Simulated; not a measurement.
# BeCl: one candidate structure, part 2 of 3

Where does BeCl go from the start given, random cell with space group Ama2 (No. 40)?

DFT PBE, scalar-relativistic, plane waves, PAW.

**3. Relaxing cell and atoms (candidate A)**

File input.yaml:

```yaml
crystal:
  lattice:
    - [2.0544698098, -2.915323405, 0.0]
    - [2.0544698098, 2.915323405, 0.0]
    - [0.0, 0.0, 5.4170787123]
  atoms:
    - { symbol: Be, position: [0.9806041199, 0.0193958801, 0.25] }
    - { symbol: Be, position: [0.0193958801, 0.9806041199, 0.75] }
    - { symbol: Cl, position: [0.372517243, 0.627482757, 0.75] }
    - { symbol: Cl, position: [0.627482757, 0.372517243, 0.25] }
basis:
  ecutwfc: 420
kpoints:
  mp_grid: { grid: [14, 14, 8] }
hamiltonian:
  xc: pbe
scf:
  occupations: { method: gaussian, width: 0.1 }
output:
  forces: true
  stress: true
  eigenvalues: true
relax:
  adjacent_minimum: "off"
  f_tol: 0.01
  max_steps: 80
  cell: { stress_tol: 0.05 }
```

Launch:

```bash
> dft run input.yaml --threads 1 --pin off --max-ram 2560MiB --backend cpu --events-out ev --progress --plain --runs-dir out
```

What it wrote:

```text
Warning: RAYON_NUM_THREADS=1 ignored (pool sized by the plan → 1); use --threads N
Engine: dft, x86_64-unknown-linux-gnu
Pseudopotentials: kind: paw
Pseudopotential: Be, paw, valence charge 2, recommended cutoff 420 eV (normal), Be.paw
Pseudopotential: Cl, paw, valence charge 7, recommended cutoff 420 eV (normal), Cl.paw
Functional definition: PBE
  parameter kappa = 0.804
  parameter beta = 0.06672455060314922
  exchange = pbe_x(kappa = kappa, mu = beta*pi^2/3)
  correlation = pbe_c(beta = beta)
Crystal: 4 atoms, lattice volume = 64.891 Å³
Basis set: ecut = 420 eV, 1257 PW (Γ), exchange–correlation on 48×48×80 points (8 copies of the dense FFT grid, shifted against one another)
Bands: 13, of which v1, the nominal top of the filled ones, is band 9 counted from 1 (8 counted from 0)
Symmetry: 8 space group operations
Space group: Cmcm (ITA 63), of the structure as read, at distance tolerance 4.0e-5 Å
k-points: 285 of 1568
Non-local potential: Be, projectors of the file, l = 0: 2, l = 1: 2, l = 2: 1
Non-local potential: Cl, projectors of the file, l = 0: 2, l = 1: 2, l = 2: 2
PAW form: soft (Blöchl's): semilocal exchange-correlation on the pseudo side does not see the compensation charge
PAW one-centre angular grid: Be, 110 points (default); XC on 64 Gauss nodes
PAW one-centre angular grid: Cl, 110 points (default); XC on 64 Gauss nodes
Initial density: superposition of atomic densities (neutral atoms: chi_scale 0, normalization atom), corrected by the library's trained network
Initial wavefunctions: pseudopotential atomic-orbital guess
Functional: x = pbe(κ = 0.804, μ = 0.2195149727645171), c = pbe(β = 0.06672455060314922)
SCF iter   1: F=—  HF=-2344.129083 eV  |F-HF|=—  |Δ(HF+E_count)|=         —  Δρ=4.03e-3  dr2=9.02e-3  ethr=1.77e-3  ⟨swp⟩=6.5  Hψ=23582  notcnv=0
preconditioner: auto → Kerker (q_TF=auto, 2.203 Å⁻¹)  [metal: Δε(μ)=0.008 eV  Ē_g=11.415 eV  σ=0.100 eV  W_gap=0.04  n_scr=16 (ndim 8)  ℏωp=19.6 eV  f_vac=0.000  D(μ)=1.91/eV (n_scr^D=16)]
SCF iter   2: F=—  HF=-2344.128672 eV  |F-HF|=—  |Δ(HF+E_count)|=   4.11e-4  Δρ=2.43e-3  dr2=3.72e-3  ethr=5.01e-5  ⟨swp⟩=1.0  Hψ=5995  notcnv=0
SCF iter   3: F=—  HF=-2344.128802 eV  |F-HF|=—  |Δ(HF+E_count)|=   1.31e-4  Δρ=4.16e-4  dr2=1.40e-4  ethr=2.06e-5  ⟨swp⟩=2.0  Hψ=5649  notcnv=0
SCF iter   4: F=—  HF=-2344.128831 eV  |F-HF|=—  |Δ(HF+E_count)|=   2.84e-5  Δρ=1.08e-4  dr2=7.64e-6  ethr=7.77e-7  ⟨swp⟩=2.4  Hψ=6292  notcnv=0
SCF iter   5: F=—  HF=-2344.128859 eV  |F-HF|=—  |Δ(HF+E_count)|=   2.83e-5  Δρ=4.02e-5  dr2=8.84e-7  ethr=4.24e-8  ⟨swp⟩=2.6  Hψ=6365  notcnv=0
SCF iter   6: F=-2344.128860 eV  HF=-2344.128860 eV  |F-HF|=2.76e-8  |Δ(HF+E_count)|=   1.05e-6  Δρ=7.06e-6  dr2=4.04e-8  ethr=5.56e-10  ⟨swp⟩=3.2  Hψ=15899  notcnv=0
SCF 1 converged in 6 iterations: F = -2344.128860 eV  dr2 = 4.04e-8
relax step   1: F+E_penalty+E_count = -2344.12886028 eV  Δ(F+E_penalty+E_count) = +0.000e0 eV  max|allowed force component| = 4.255e-2 eV/Å  Δτ_max = 0.0000 Å  P = -0.178 GPa  Ω = 64.891 Å³  (6 SCF iters, dr2 threshold 1.00e-7 eV, accepted)
Crystal: 4 atoms, lattice volume = 64.668 Å³
Initial density: handed on by an earlier stage of this run
Initial wavefunctions: those handed on with the density
iter 1 solved again at ethr=5.65e-5 eV; its pass at ethr=3.10e-3 eV (dr2=1.02e-2 eV) is discarded
SCF iter   1: F=—  HF=-2344.108383 eV  |F-HF|=—  |Δ(HF+E_count)|=         —  Δρ=6.45e-3  dr2=1.08e-2  ethr=5.65e-5  ⟨swp⟩=1.2  Hψ=27152  notcnv=0
preconditioner: auto → none  [metal: Δε(μ)=0.013 eV  Ē_g=11.428 eV  σ=0.100 eV  W_gap=0.07  n_scr=8 (ndim 8)  ℏωp=19.6 eV  f_vac=0.000  D(μ)=1.97/eV (n_scr^D=18)]
SCF iter   2: F=—  HF=-2344.108477 eV  |F-HF|=—  |Δ(HF+E_count)|=   9.37e-5  Δρ=2.95e-3  dr2=2.02e-3  ethr=5.65e-5  ⟨swp⟩=2.0  Hψ=6176  notcnv=0
SCF iter   3: F=—  HF=-2344.109102 eV  |F-HF|=—  |Δ(HF+E_count)|=   6.25e-4  Δρ=6.17e-4  dr2=2.19e-4  ethr=1.12e-5  ⟨swp⟩=2.1  Hψ=6351  notcnv=0
SCF iter   4: F=—  HF=-2344.108979 eV  |F-HF|=—  |Δ(HF+E_count)|=   1.23e-4  Δρ=1.21e-4  dr2=5.03e-6  ethr=1.22e-6  ⟨swp⟩=2.0  Hψ=5684  notcnv=0
SCF iter   5: F=-2344.108982 eV  HF=-2344.108982 eV  |F-HF|=6.37e-8  |Δ(HF+E_count)|=   2.96e-6  Δρ=2.90e-5  dr2=3.76e-7  ethr=2.22e-9  ⟨swp⟩=7.0  Hψ=21301  notcnv=0
SCF 2 converged in 5 iterations: F = -2344.108982 eV  dr2 = 3.76e-7
relax step   2: F+E_penalty+E_count = -2344.10898172 eV  Δ(F+E_penalty+E_count) = +1.988e-2 eV  max|allowed force component| = 2.077e-1 eV/Å  Δτ_max = 0.0984 Å  P = -0.184 GPa  Ω = 64.668 Å³  energy of the carried Pulay correction = +1.417e-5 eV  (5 SCF iters, dr2 threshold 4.00e-7 eV, rejected (line search))
Crystal: 4 atoms, lattice volume = 64.797 Å³
iter 1 solved again at ethr=3.25e-5 eV; its pass at ethr=3.10e-3 eV (dr2=5.86e-3 eV) is discarded
SCF iter   1: F=—  HF=-2344.131916 eV  |F-HF|=—  |Δ(HF+E_count)|=         —  Δρ=4.62e-3  dr2=5.38e-3  ethr=3.25e-5  ⟨swp⟩=1.7  Hψ=26714  notcnv=0
preconditioner: auto → none  [metal: Δε(μ)=0.009 eV  Ē_g=11.458 eV  σ=0.100 eV  W_gap=0.05  n_scr=8 (ndim 8)  ℏωp=19.6 eV  f_vac=0.000  D(μ)=1.82/eV (n_scr^D=16)]
SCF iter   2: F=—  HF=-2344.132421 eV  |F-HF|=—  |Δ(HF+E_count)|=   5.05e-4  Δρ=2.17e-3  dr2=1.11e-3  ethr=2.99e-5  ⟨swp⟩=1.0  Hψ=3705  notcnv=0
SCF iter   3: F=—  HF=-2344.132868 eV  |F-HF|=—  |Δ(HF+E_count)|=   4.47e-4  Δρ=2.96e-4  dr2=5.63e-5  ethr=6.17e-6  ⟨swp⟩=2.4  Hψ=6291  notcnv=0
SCF iter   4: F=—  HF=-2344.132848 eV  |F-HF|=—  |Δ(HF+E_count)|=   2.04e-5  Δρ=8.10e-5  dr2=2.61e-6  ethr=3.13e-7  ⟨swp⟩=2.0  Hψ=5735  notcnv=0
SCF iter   5: F=—  HF=-2344.132847 eV  |F-HF|=—  |Δ(HF+E_count)|=   7.31e-7  Δρ=1.79e-5  dr2=1.90e-7  ethr=1.45e-8  ⟨swp⟩=2.1  Hψ=5907  notcnv=0
SCF iter   6: F=—  HF=-2344.132848 eV  |F-HF|=—  |Δ(HF+E_count)|=   1.11e-6  Δρ=3.56e-6  dr2=5.11e-9  ethr=1.06e-9  ⟨swp⟩=2.0  Hψ=5738  notcnv=0
SCF iter   7: F=—  HF=-2344.132848 eV  |F-HF|=—  |Δ(HF+E_count)|=   2.38e-9  Δρ=9.44e-7  dr2=3.66e-10  ethr=2.84e-11  ⟨swp⟩=2.1  Hψ=6248  notcnv=0
SCF iter   8: F=-2344.132848 eV  HF=-2344.132848 eV  |F-HF|=4.55e-13  |Δ(HF+E_count)|=  6.37e-12  Δρ=1.53e-7  dr2=9.18e-12  ethr=1.00e-12  ⟨swp⟩=5.1  Hψ=14143  notcnv=0
SCF 3 converged in 8 iterations: F = -2344.132848 eV  dr2 = 9.18e-12
relax step   3: F+E_penalty+E_count = -2344.13284799 eV  Δ(F+E_penalty+E_count) = -3.988e-3 eV  max|allowed force component| = 3.221e-2 eV/Å  Δτ_max = 0.0299 Å  P = -0.145 GPa  Ω = 64.797 Å³  energy of the carried Pulay correction = +5.976e-6 eV  (8 SCF iters, accepted)
Crystal: 4 atoms, lattice volume = 64.778 Å³
Basis set: ecut = 420 eV, 1251 PW (Γ), exchange–correlation on 48×48×80 points (8 copies of the dense FFT grid, shifted against one another)
iter 1 solved again at ethr=4.27e-6 eV; its pass at ethr=3.10e-3 eV (dr2=7.69e-4 eV) is discarded
SCF iter   1: F=—  HF=-2344.135575 eV  |F-HF|=—  |Δ(HF+E_count)|=         —  Δρ=1.30e-3  dr2=7.43e-4  ethr=4.27e-6  ⟨swp⟩=1.9  Hψ=27013  notcnv=0
preconditioner: auto → none  [metal: Δε(μ)=0.026 eV  Ē_g=11.445 eV  σ=0.100 eV  W_gap=0.15  n_scr=8 (ndim 8)  ℏωp=19.6 eV  f_vac=0.000  D(μ)=1.74/eV (n_scr^D=8)]
SCF iter   2: F=—  HF=-2344.135394 eV  |F-HF|=—  |Δ(HF+E_count)|=   1.82e-4  Δρ=5.60e-4  dr2=9.99e-5  ethr=4.13e-6  ⟨swp⟩=2.3  Hψ=6274  notcnv=0
SCF iter   3: F=—  HF=-2344.135356 eV  |F-HF|=—  |Δ(HF+E_count)|=   3.80e-5  Δρ=1.18e-4  dr2=6.25e-6  ethr=5.55e-7  ⟨swp⟩=2.0  Hψ=6282  notcnv=0
SCF iter   4: F=-2344.135356 eV  HF=-2344.135356 eV  |F-HF|=6.50e-8  |Δ(HF+E_count)|=   3.88e-7  Δρ=2.65e-5  dr2=2.74e-7  ethr=2.22e-9  ⟨swp⟩=4.3  Hψ=20302  notcnv=0
SCF 4 converged in 4 iterations: F = -2344.135356 eV  dr2 = 2.74e-7
relax step   4: F+E_penalty+E_count = -2344.13535622 eV  Δ(F+E_penalty+E_count) = -2.508e-3 eV  max|allowed force component| = 2.416e-3 eV/Å  Δτ_max = 0.0153 Å  P = -0.258 GPa  Ω = 64.778 Å³  energy of the carried Pulay correction = +7.178e-6 eV  (4 SCF iters, dr2 threshold 4.00e-7 eV, accepted)
Crystal: 4 atoms, lattice volume = 64.364 Å³
Basis set: ecut = 420 eV, 1219 PW (Γ), exchange–correlation on 48×48×80 points (8 copies of the dense FFT grid, shifted against one another)
iter 1 solved again at ethr=2.00e-6 eV; its pass at ethr=3.10e-3 eV (dr2=3.61e-4 eV) is discarded
SCF iter   1: F=—  HF=-2344.136056 eV  |F-HF|=—  |Δ(HF+E_count)|=         —  Δρ=7.51e-4  dr2=3.61e-4  ethr=2.00e-6  ⟨swp⟩=3.3  Hψ=26526  notcnv=0
preconditioner: auto → none  [metal: Δε(μ)=0.022 eV  Ē_g=11.468 eV  σ=0.100 eV  W_gap=0.12  n_scr=8 (ndim 8)  ℏωp=19.6 eV  f_vac=0.000  D(μ)=1.73/eV (n_scr^D=8)]
SCF iter   2: F=—  HF=-2344.135963 eV  |F-HF|=—  |Δ(HF+E_count)|=   9.36e-5  Δρ=3.25e-4  dr2=4.27e-5  ethr=2.00e-6  ⟨swp⟩=2.3  Hψ=5565  notcnv=0
SCF iter   3: F=—  HF=-2344.135921 eV  |F-HF|=—  |Δ(HF+E_count)|=   4.19e-5  Δρ=9.93e-5  dr2=4.48e-6  ethr=2.37e-7  ⟨swp⟩=2.6  Hψ=6487  notcnv=0
SCF iter   4: F=-2344.135921 eV  HF=-2344.135921 eV  |F-HF|=7.89e-8  |Δ(HF+E_count)|=   1.11e-7  Δρ=1.95e-5  dr2=1.05e-7  ethr=1.62e-9  ⟨swp⟩=3.9  Hψ=17793  notcnv=0
SCF 5 converged in 4 iterations: F = -2344.135921 eV  dr2 = 1.05e-7
relax step   5: F+E_penalty+E_count = -2344.13592093 eV  Δ(F+E_penalty+E_count) = -5.647e-4 eV  max|allowed force component| = 7.360e-3 eV/Å  Δτ_max = 0.0085 Å  P = -0.007 GPa  Ω = 64.364 Å³  energy of the carried Pulay correction = +3.360e-5 eV  (4 SCF iters, dr2 threshold 2.92e-7 eV, accepted)
Crystal: 4 atoms, lattice volume = 64.339 Å³
iter 1 solved again at ethr=2.08e-8 eV; its pass at ethr=3.10e-3 eV (dr2=3.74e-6 eV) is discarded
SCF iter   1: F=—  HF=-2344.135982 eV  |F-HF|=—  |Δ(HF+E_count)|=         —  Δρ=1.18e-4  dr2=4.72e-6  ethr=2.08e-8  ⟨swp⟩=3.0  Hψ=26424  notcnv=0
preconditioner: auto → none  [metal: Δε(μ)=0.026 eV  Ē_g=11.470 eV  σ=0.100 eV  W_gap=0.15  n_scr=8 (ndim 8)  ℏωp=19.6 eV  f_vac=0.000  D(μ)=1.73/eV (n_scr^D=8)]
SCF iter   2: F=—  HF=-2344.135943 eV  |F-HF|=—  |Δ(HF+E_count)|=   3.87e-5  Δρ=5.20e-5  dr2=6.40e-7  ethr=2.08e-8  ⟨swp⟩=2.3  Hψ=6005  notcnv=0
SCF iter   3: F=—  HF=-2344.135943 eV  |F-HF|=—  |Δ(HF+E_count)|=   4.04e-8  Δρ=1.25e-5  dr2=6.56e-8  ethr=3.55e-9  ⟨swp⟩=2.3  Hψ=6443  notcnv=0
SCF iter   4: F=-2344.135943 eV  HF=-2344.135943 eV  |F-HF|=1.83e-9  |Δ(HF+E_count)|=   4.54e-9  Δρ=2.87e-6  dr2=2.55e-9  ethr=5.26e-11  ⟨swp⟩=5.7  Hψ=17185  notcnv=0
SCF 6 converged in 4 iterations: F = -2344.135943 eV  dr2 = 2.55e-9
relax step   6: F+E_penalty+E_count = -2344.13594344 eV  Δ(F+E_penalty+E_count) = -2.251e-5 eV  max|allowed force component| = 9.870e-5 eV/Å  Δτ_max = 0.0017 Å  P = +0.001 GPa  Ω = 64.339 Å³  energy of the carried Pulay correction = +3.518e-5 eV  (4 SCF iters, dr2 threshold 9.47e-9 eV, accepted)
Basis set: ecut = 420 eV, 1219 PW (Γ), exchange–correlation on 50×50×72 points (8 copies of the dense FFT grid, shifted against one another)
Initial wavefunctions: pseudopotential atomic-orbital guess (no wavefunctions were taken with the density)
iter 1 solved again at ethr=2.16e-7 eV; its pass at ethr=3.10e-3 eV (dr2=3.90e-5 eV) is discarded
SCF iter   1: F=—  HF=-2344.135790 eV  |F-HF|=—  |Δ(HF+E_count)|=         —  Δρ=1.68e-5  dr2=1.28e-8  ethr=2.16e-7  ⟨swp⟩=3.1  Hψ=34522  notcnv=0
eigensolver tolerance schedule: the retry pair's looser diagonalisation over-reported the residual by 3053.06 of it (diagonalisation noise at 0.27 of the residual, at the tolerance the schedule requests for it); recorded, not acted on — ethr = c·dr2/N_el stays at c = 1.0e-1
SCF iter   2: F=—  HF=-2344.135920 eV  |F-HF|=—  |Δ(HF+E_count)|=   1.30e-4  Δρ=8.71e-6  dr2=3.61e-9  ethr=7.09e-11  ⟨swp⟩=2.8  Hψ=7133  notcnv=0
SCF iter   3: F=—  HF=-2344.135921 eV  |F-HF|=—  |Δ(HF+E_count)|=   3.14e-7  Δρ=8.64e-7  dr2=1.61e-10  ethr=2.01e-11  ⟨swp⟩=2.0  Hψ=6299  notcnv=0
SCF iter   4: F=-2344.135921 eV  HF=-2344.135921 eV  |F-HF|=2.68e-11  |Δ(HF+E_count)|=   1.72e-9  Δρ=2.69e-7  dr2=2.04e-11  ethr=1.00e-12  ⟨swp⟩=5.3  Hψ=15178  notcnv=0
SCF 7 converged in 4 iterations: F = -2344.135921 eV  dr2 = 2.04e-11
relax step   7: F+E_penalty+E_count = -2344.13592073 eV  Δ(F+E_penalty+E_count) = +2.271e-5 eV  max|allowed force component| = 6.080e-5 eV/Å  Δτ_max = 0.0000 Å  P = +0.000 GPa  Ω = 64.339 Å³  stress off target by 3.93e-2 GPa  SCF on the basis re-selected at this cell (its energy is not comparable with the rows above)  (4 SCF iters)
basis re-selected at this cell: Δ(F+E_penalty+E_count) = +2.271e-5 eV, ΔP = -0.000 GPa vs the last step (what re-selecting the basis moved, of the pressure what is left beyond the Pulay correction that the steps carried, after the strain that the cell walked since its last selection, with what the two solves' SCF thresholds leave and, on support functions, any second-order correction that the steps lacked; it is no measure of the basis error at this ecutwfc). The dense FFT grid was sized anew with the basis: this SCF ran on 25×25×36 points, the steps before it on 24×24×40, so part of this shift can come from that change (see relax.cell in the input reference). This SCF's stress stands 3.93e-2 GPa from its target on what of the cell is left free (relax.cell.stress_tol is 5.00e-2 GPa) and its largest allowed force component is 6.08e-5 eV/Å (relax.f_tol is 1.00e-2 eV/Å): within both
SCF converged after 4 iterations
Free energy (F): -2344.135921 eV
Harris-Foulkes:  -2344.135921 eV  (|F-HF|=2.68e-11)
Internal energy: -2344.127264 eV  (E = F + TS)
E sigma→0 (E₀):  -2344.131592 eV
Entropy (-TS):   -0.008657 eV (-2.164 meV/atom)
Fermi energy:    6.927782 eV
--- Per-component energies (eV) ---
  E_band       = -30.636258
  E_kinetic    = 358.600669
  E_local      = -453.495392  (includes V_loc(G=0)·N_el)
  E_nonlocal   = 65.796349
  E_hartree    = 138.150905
  E_xc         = -250.693068
  E_vxc        = -281.819301  (∫ρ·V_xc dr)
  E_paw        = -1437.079673  (= ΣΔE_a)
  E_vpaw       = 3.979480  (= ΣTr[D̂ρ^β])
  E_aug_tail   = 0.000180  (compensation charges beyond the density's cutoff)
  E_ewald      = -765.407233
  E_smearing   = -0.008657  (= −TS)
  E_closure    = 0.000000  (closes the sum)
  Σ components = -2344.135921   (vs F -2344.135921, Δ=0.00e0)
--- Forces (eV/Å), atoms counted from 1 ---
  atom   1  Be     0.00000000     0.00006080     0.00000000
  atom   2  Be     0.00000000    -0.00006080     0.00000000
  atom   3  Cl     0.00000000     0.00001940     0.00000000
  atom   4  Cl     0.00000000    -0.00001940     0.00000000
  max |Σ_I F_I| component: 0.00e0 eV/Å
--- Stress (GPa, compression-positive) ---
       -0.039260       0.000000       0.000000
        0.000000       0.011257       0.000000
        0.000000       0.000000       0.028654
  P = ⅓ Tr σ = 0.0002 GPa (0.002 kbar)
--- Band table (eV; the first three rows and the last of 285) ---
  k-point 0: bands = ["-11.9901", "-10.9900", "-1.0963", "0.5192", "0.6880", "0.6973", "1.0987", "2.8912", "5.2257", "8.1767", "8.7821", "9.3141", "9.6156"]
  k-point 1: bands = ["-11.9574", "-11.0351", "-0.9828", "0.5279", "0.6840", "0.7078", "1.0913", "2.6279", "5.4313", "7.8878", "9.1449", "9.2796", "9.5460"]
  k-point 2: bands = ["-11.8626", "-11.1596", "-0.6575", "0.5518", "0.6717", "0.7307", "1.0702", "2.0378", "5.8603", "7.4780", "9.2025", "9.3867", "9.7763"]
  k-point 284: bands = ["-11.0188", "-11.0188", "-1.8254", "-1.8254", "-0.4597", "-0.4597", "1.8879", "1.8879", "5.8985", "5.8985", "10.8489", "10.8489", "13.0413"]
--- Relaxed structure (6 steps of the walk, 5 accepted, 1 SCFs on fresh bases) ---
  F+E_penalty+E_count = -2344.13592073 eV   max|allowed force component| = 6.080e-5 eV/Å   (the final SCF, on the basis selected at the relaxed cell)
  cell:  # Å, volume = 64.3395 Å³
    - [2.0211930351724097, -2.97975924075764, 0.0]
    - [2.0211930351724097, 2.97975924075764, 0.0]
    - [0.0, 0.0, 5.34144176134287]
  atoms:
    - { symbol: Be, position: [0.9846055128462384, 0.01539448715376146, 0.24999999999999997] }
    - { symbol: Be, position: [0.01539448715376146, 0.9846055128462384, 0.7499999999999999] }
    - { symbol: Cl, position: [0.36361619873644246, 0.6363838012635574, 0.7499999999999999] }
    - { symbol: Cl, position: [0.6363838012635574, 0.36361619873644246, 0.24999999999999997] }
```

It took 76 s on 1 thread of Intel Xeon Platinum 8488C (Sapphire Rapids), shared host; peak memory 0.55 GiB.

Relaxation path:

| step | energy from step 1 (eV/cell) | largest force component (eV/Å) | pressure (GPa) | volume (Å³) |
| --- | --- | --- | --- | --- |
| 1 | 0.0000 | 0.0426 | -0.18 | 64.89 |
| 2 | 0.0199 | 0.2077 | -0.18 | 64.67 |
| 3 | -0.0040 | 0.0322 | -0.14 | 64.80 |
| 4 | -0.0065 | 0.0024 | -0.26 | 64.78 |
| 5 | -0.0071 | 0.0074 | -0.01 | 64.36 |
| 6 | -0.0071 | 0.0001 | 0.00 | 64.34 |
| 7 | -0.0071 | 0.0001 | 0.00 | 64.34 |

Step 1 is the start. Step 7 repeats the geometry before it on a plane-wave basis chosen anew for that cell, so its energy need not be comparable with the rows above. Step 2 was tried and not accepted.

Lengths and angles in the start's conventional setting:

|  | before | after | change |
| --- | --- | --- | --- |
| a (Å) | 4.109 | 4.042 | -1.6 % |
| b (Å) | 5.831 | 5.960 | +2.2 % |
| c (Å) | 5.417 | 5.341 | -1.4 % |
| volume (Å³/atom) | 16.22 | 16.08 | -0.8 % |
| shortest distance (Å) | 2.059 | 2.075 | +0.8 % |
| space group (0.01 Å) | Cmcm | Cmcm | same |

The run keeps the 8 symmetry operations of the start, so it could not have lowered the symmetry.

**4. Changing settings: ecutrho_ratio 8, chi_scale 0.1**

File input.yaml:

```yaml
crystal:
  lattice:
    - [2.0211930352, -2.9797592408, 0.0]
    - [2.0211930352, 2.9797592408, 0.0]
    - [0.0, 0.0, 5.3414417613]
  atoms:
    - { symbol: Be, position: [0.9846055128, 0.0153944872, 0.25] }
    - { symbol: Be, position: [0.0153944872, 0.9846055128, 0.75] }
    - { symbol: Cl, position: [0.3636161987, 0.6363838013, 0.75] }
    - { symbol: Cl, position: [0.6363838013, 0.3636161987, 0.25] }
basis:
  ecutwfc: 420
  ecutrho_ratio: 8
kpoints:
  mp_grid: { grid: [14, 14, 8] }
hamiltonian:
  xc: pbe
scf:
  occupations: { method: gaussian, width: 0.1 }
  initial_density: { chi_scale: 0.1 }
output:
  forces: true
  eigenvalues: true
  stress: true
```

Launch:

```bash
> dft run input.yaml --threads 1 --pin off --max-ram 2560MiB --backend cpu --events-out ev --progress --plain --runs-dir out
```

What it wrote (excerpt; [...] marks lines left out):

```text
Warning: RAYON_NUM_THREADS=1 ignored (pool sized by the plan → 1); use --threads N
[...]
Pseudopotentials: kind: paw
Pseudopotential: Be, paw, valence charge 2, recommended cutoff 420 eV (normal), Be.paw
Pseudopotential: Cl, paw, valence charge 7, recommended cutoff 420 eV (normal), Cl.paw
Functional definition: PBE
[...]
Crystal: 4 atoms, lattice volume = 64.339 Å³
[...]
  atom   3  Cl     0.00000000     0.00003210    -0.00000000
  atom   4  Cl     0.00000000    -0.00003210     0.00000000
[...]
--- Stress (GPa, compression-positive) ---
       -0.039125       0.000000      -0.000000
        0.000000       0.011423      -0.000000
       -0.000000      -0.000000       0.028726
  P = ⅓ Tr σ = 0.0003 GPa (0.003 kbar)
--- Band table (eV; the first three rows and the last of 285) ---
  k-point 0: bands = ["-11.9900", "-10.9900", "-1.0963", "0.5192", "0.6880", "0.6973", "1.0987", "2.8912", "5.2257", "8.1766", "8.7821", "9.3140", "9.6156"]
[...]
```

It took 10 s on 1 thread of Intel Xeon Platinum 8488C (Sapphire Rapids), shared host; peak memory 0.54 GiB.

```
    run     ending  energy change  pressure (GPa)  gap (eV)  force (eV/Å)  cycles  time
 step 3  converged              0             0.0      0.00          0.00       -  76 s
variant  converged   0.0 meV/atom             0.0      0.00          0.00       7  10 s
```

Changing the numerical grids and start leaves the energy as it was (0.0 meV/atom).

(Continued in part 3 of 3.)
